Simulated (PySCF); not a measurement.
# C8H12: a tour of settings

Which settings matter for C8H12 (`C=C/C=C\C(=C)CC`)?

The runs use PySCF 2.14.0, with density-fitted response routines of our own; the level of theory stands in each step. All values are computed, except where a source is named. Atoms count from 0, in the outputs and in this text.

1 further run of the same task is left out (it didn't finish).

### Step 1. The starting structure

20 atoms, charge 0, multiplicity 1; geometry from: GFN2-xTB.

Bonds of the start (Å): C0–C1 1.33, C1–C2 1.44, C2–C3 1.35, C3–C4 1.45, C4–C5 1.34, C4–C6 1.50, C6–C7 1.53, C0–H8 1.08, C0–H9 1.08, C1–H10 1.08, C2–H11 1.09, C3–H12 1.09, C5–H13 1.08, C5–H14 1.08, C6–H15 1.09, C6–H16 1.09, C7–H17 1.09, C7–H18 1.09, C7–H19 1.09.

### Step 2. NMR shieldings: PBE0/pcSseg-1

The job: settings as JSON, then the geometry in Å.

```
{"job": {"kind": "nmr", "xc": "PBE0", "basis": "pcSseg-1"}, "charge": 0, "multiplicity": 1}
C      2.328400     0.967135    -2.129192
C      1.316655     0.536794    -1.375955
C      1.357737    -0.733223    -0.696550
C      0.470775    -1.338242     0.115934
C     -0.845561    -0.970860     0.605349
C     -1.488403    -1.835068     1.398952
C     -1.496143     0.347029     0.282039
C     -0.904978     1.473482     1.131649
H      3.223856     0.381961    -2.263182
H      2.299159     1.917138    -2.634687
H      0.445497     1.162006    -1.273204
H      2.276047    -1.280882    -0.884106
H      0.779145    -2.309419     0.489391
H     -1.061095    -2.782688     1.681076
H     -2.468211    -1.621840     1.791418
H     -2.565131     0.273252     0.494552
H     -1.390949     0.569955    -0.780140
H      0.171050     1.543605     0.993613
H     -1.354164     2.427965     0.865001
H     -1.098834     1.282578     2.185007
```

With the program's defaults for keys left out, this is: GIAO PBE0/pcSseg-1 NMR shielding, non-relativistic, gas phase.

On the command line:

```
$ OMP_NUM_THREADS=1 python probes_run.py task.json out
```

One launch serves the whole session: the jobs run in the order shown.

What it wrote:

```text
coarse grid: 16128 points
cycle   1  E = -311.4861691661  dE =  9.107e-01  |g| = 4.243e-01  |ddm| = 4.056e+00
cycle   2  E = -311.4922111983  dE = -6.042e-03  |g| = 4.119e-01  |ddm| = 8.274e-01
cycle   3  E = -311.5375130947  dE = -4.530e-02  |g| = 3.766e-02  |ddm| = 3.979e-01
cycle   4  E = -311.5376830157  dE = -1.699e-04  |g| = 2.691e-02  |ddm| = 5.807e-02
cycle   5  E = -311.5378448912  dE = -1.619e-04  |g| = 8.730e-03  |ddm| = 2.762e-02
cycle   6  E = -311.5378644889  dE = -1.960e-05  |g| = 2.030e-03  |ddm| = 9.907e-03
cycle   7  E = -311.5378655675  dE = -1.079e-06  |g| = 2.308e-04  |ddm| = 2.241e-03
final grid: 154128 points
cycle   8  E = -311.5878384913  dE = -5.249e-05  |g| = 8.803e-03  |ddm| = 5.068e-02
cycle   9  E = -311.5878362901  dE =  2.201e-06  |g| = 9.305e-03  |ddm| = 1.684e-02
cycle  10  E = -311.5878589163  dE = -2.263e-05  |g| = 1.501e-03  |ddm| = 9.311e-03
cycle  11  E = -311.5878594679  dE = -5.516e-07  |g| = 3.184e-04  |ddm| = 1.558e-03
cycle  12  E = -311.5878594913  dE = -2.339e-08  |g| = 1.137e-04  |ddm| = 3.684e-04
cycle  13  E = -311.5878594947  dE = -3.383e-09  |g| = 2.209e-05  |ddm| = 1.360e-04
cycle  14  E = -311.5878594948  dE = -1.057e-10  |g| = 9.493e-06  |ddm| = 3.017e-05
converged SCF energy = -311.5878594948

GIAO shielding tensors (ppm)
atom      isotropic    diamagn.    paramagn.     s11        s22        s33       span
  0 C       59.255     252.005    -192.750    -48.190     68.100    157.856    206.046
  1 C       45.550     257.093    -211.543    -72.300     42.255    166.694    238.994
  2 C       51.244     254.554    -203.310    -42.630     57.620    138.743    181.373
  3 C       49.704     252.456    -202.752    -45.369     55.973    138.507    183.876
  4 C       28.476     258.676    -230.200    -87.150     14.970    157.608    244.757
  5 C       58.472     251.533    -193.061    -38.630     77.194    136.851    175.481
  6 C      153.868     247.485     -93.617    141.585    149.682    170.336     28.750
  7 C      169.002     248.739     -79.737    154.261    167.215    185.530     31.269
  8 H       26.164      30.231      -4.067     23.069     25.642     29.779      6.710
  9 H       26.166      29.473      -3.307     23.465     25.165     29.868      6.403
 10 H       24.497      34.951     -10.454     20.839     21.692     30.961     10.122
 11 H       25.581      32.119      -6.538     22.931     24.550     29.262      6.331
 12 H       25.622      32.790      -7.168     22.586     24.727     29.553      6.967
 13 H       26.442      31.355      -4.913     23.698     25.345     30.283      6.585
 14 H       26.374      31.086      -4.712     23.143     25.208     30.772      7.629
 15 H       29.398      31.773      -2.375     25.413     28.252     34.530      9.117
 16 H       28.990      32.426      -3.436     26.134     27.891     32.945      6.811
 17 H       30.252      32.074      -1.822     25.763     30.320     34.674      8.911
 18 H       30.534      29.906       0.628     26.764     27.158     37.680     10.916
 19 H       30.733      30.578       0.155     26.741     29.026     36.431      9.690
```

Wall time 42 s (1 thread of Arm Neoverse V1, shared host); peak memory 0.86 GiB.

Shifts follow as δ = σ(reference) − σ, with reference shieldings (ppm) from runs at the same level and on the same kind of geometry: 1H TMS 31.72, 13C TMS 186.9. The references are single molecules in the gas phase. Atoms listed in one row are averaged.

| atoms | environment | σ (ppm) | δ (ppm) | δ scaled to CDCl3 |
| --- | --- | --- | --- | --- |
| C4 | fully substituted alkene carbon | 28.5 | 158.4 | 152.7 |
| C1 | alkene CH | 45.5 | 141.4 | 136.1 |
| C3 | alkene CH | 49.7 | 137.2 | 132.0 |
| C2 | alkene CH | 51.2 | 135.7 | 130.5 |
| C5 | terminal =CH2 carbon | 58.5 | 128.5 | 123.5 |
| C0 | terminal =CH2 carbon | 59.3 | 127.7 | 122.7 |
| C6 | allylic sp3 CH2 | 153.9 | 33.1 | 30.3 |
| C7 | methyl carbon | 169.0 | 17.9 | 15.6 |
| H10 | hydrogen on an alkene CH | 24.50 | 7.22 | 6.91 |
| H11 | hydrogen on an alkene CH | 25.58 | 6.14 | 5.89 |
| H12 | hydrogen on an alkene CH | 25.62 | 6.09 | 5.85 |
| H8 | hydrogen on a terminal =CH2 carbon | 26.16 | 5.55 | 5.34 |
| H9 | hydrogen on a terminal =CH2 carbon | 26.17 | 5.55 | 5.34 |
| H14 | hydrogen on a terminal =CH2 carbon | 26.37 | 5.34 | 5.14 |
| H13 | hydrogen on a terminal =CH2 carbon | 26.44 | 5.27 | 5.08 |
| H15, H16 | hydrogen on an allylic sp3 CH2 | 29.19 | 2.52 | 2.48 |
| H17, H18, H19 | hydrogen on a methyl carbon | 30.51 | 1.21 | 1.25 |

The scaled column applies a straight-line fit of computed shieldings to shifts measured in CDCl3 (root-mean-square error 0.16 ppm for H, 1.9 ppm for C).

Charges from the same density, by scheme (e):

| atoms | Mulliken | IAO | Hirshfeld | ESP fit |
| --- | --- | --- | --- | --- |
| C0 | -0.14 | -0.31 | -0.09 | -0.51 |
| C1 | -0.19 | -0.14 | -0.05 | 0.01 |
| C2 | -0.11 | -0.16 | -0.05 | -0.15 |
| C3 | -0.04 | -0.15 | -0.05 | -0.28 |
| C4 | -0.35 | 0.02 | 0.01 | 0.13 |
| C5 | -0.06 | -0.32 | -0.10 | -0.56 |
| C6 | -0.18 | -0.25 | -0.06 | 0.15 |
| C7 | -0.27 | -0.41 | -0.12 | -0.24 |

Mayer bond orders: C0–C1 1.90, C1–C2 1.10, C2–C3 1.81, C3–C4 1.09, C4–C5 1.89, C4–C6 1.04, C6–C7 1.04.

### Step 3. Ultraviolet spectrum: PBE0/def2-SVPD

Same as in step 2 but for these lines:

```diff
@@ -1,2 +1,2 @@
-{"job": {"kind": "nmr", "xc": "PBE0", "basis": "pcSseg-1"}, "charge": 0, "multiplicity": 1}
+{"job": {"kind": "uv", "xc": "PBE0", "basis": "def2-SVPD", "nstates": 6, "ntriplets": 2}, "charge": 0, "multiplicity": 1}
 C      2.328400     0.967135    -2.129192
```

Method: TDDFT PBE0/def2-SVPD, vertical, gas phase, core orbitals frozen in the response.

What it wrote:

```text
coarse grid: 16128 points
cycle   1  E = -311.3210818809  dE =  8.328e-01  |g| = 4.052e-01  |ddm| = 1.199e+01
cycle   2  E = -311.3260521229  dE = -4.970e-03  |g| = 3.958e-01  |ddm| = 2.727e+00
cycle   3  E = -311.3693038156  dE = -4.325e-02  |g| = 4.007e-02  |ddm| = 1.070e+00
cycle   4  E = -311.3694748699  dE = -1.711e-04  |g| = 3.105e-02  |ddm| = 1.648e-01
cycle   5  E = -311.3697024551  dE = -2.276e-04  |g| = 8.978e-03  |ddm| = 7.262e-02
cycle   6  E = -311.3697240675  dE = -2.161e-05  |g| = 1.930e-03  |ddm| = 2.662e-02
cycle   7  E = -311.3697250671  dE = -9.996e-07  |g| = 2.499e-04  |ddm| = 6.672e-03
final grid: 154128 points
cycle   8  E = -311.4190039840  dE = -6.291e-05  |g| = 8.425e-03  |ddm| = 3.318e-01
cycle   9  E = -311.4190017385  dE =  2.246e-06  |g| = 8.941e-03  |ddm| = 5.564e-02
cycle  10  E = -311.4190233359  dE = -2.160e-05  |g| = 1.478e-03  |ddm| = 2.462e-02
cycle  11  E = -311.4190238808  dE = -5.449e-07  |g| = 3.349e-04  |ddm| = 3.613e-03
cycle  12  E = -311.4190239070  dE = -2.629e-08  |g| = 1.212e-04  |ddm| = 1.061e-03
cycle  13  E = -311.4190239110  dE = -3.938e-09  |g| = 2.734e-05  |ddm| = 4.564e-04
cycle  14  E = -311.4190239112  dE = -1.810e-10  |g| = 9.841e-06  |ddm| = 1.134e-04
converged SCF energy = -311.4190239112

Static polarisability (au): isotropic 111.271, principal 68.234 90.754 174.826

Singlet excitations
state   eV       nm        f      main configurations
  1   4.7359    261.8   0.85306   H->L 0.98
  2   5.7225    216.7   0.00909   H->L+1 0.56, H-1->L 0.42
  3   6.0387    205.3   0.00475   H->L+2 0.85
  4   6.3835    194.2   0.01138   H->L+3 0.64, H-2->L 0.10, H->L+1 0.09
  5   6.4314    192.8   0.00173   H-2->L 0.78, H->L+3 0.11
  6   6.5251    190.0   0.00135   H->L+4 0.89

Triplet excitations (Tamm-Dancoff, eV): 2.5007 4.0685
```

It took 66 s on 1 thread of Arm Neoverse V1, shared host; peak memory 1 GiB.

Frontier orbitals and where they lie:

| orbital | eV | atoms |
| --- | --- | --- |
| HOMO−3 | -9.45 | C6 18 %, C7 11 %, C4 9 % |
| HOMO−2 | -9.22 | C6 14 %, C3 14 %, C4 12 % |
| HOMO−1 | -8.17 | C4 20 %, C5 17 %, C1 16 % |
| HOMO | -6.21 | C5 19 %, C2 17 %, C3 16 % |
| LUMO | -1.37 | C0 19 %, C5 17 %, C3 15 % |
| LUMO+1 | 0.60 | C1 14 %, C4 14 %, C5 12 % |
| LUMO+2 | 0.90 | C5 13 %, C0 9 %, C3 9 % |

With each of the 6 states as a Gaussian band of 0.4 eV half-width at 1/e, the curve within the window shown has maxima at 262 nm (ε 35,000), 198 nm (ε 720) L/(mol cm). Beyond the last state computed it falls off for lack of states. The curve at chosen wavelengths:

```csv
nm,ε (L/mol/cm)
182,198
187,428
191,602
196,710
201,698
206,645
210,608
215,579
220,643
224,935
229,2048
234,4656
239,9317
243,14480
248,21890
253,28760
258,33316
262,34540
267,32968
272,28713
276,24231
281,18337
286,12987
291,8670
295,6041
300,3685
```

Ground-state properties from the same run:

| property | computed |
| --- | --- |
| dipole moment (D) | 0.35 |
| polarisability (Å³) | 16.49 |
| HOMO–LUMO gap (eV) | 4.83 |
| −ε(HOMO) (eV) | 6.21 |

(Part 1 of 3 ends here.)
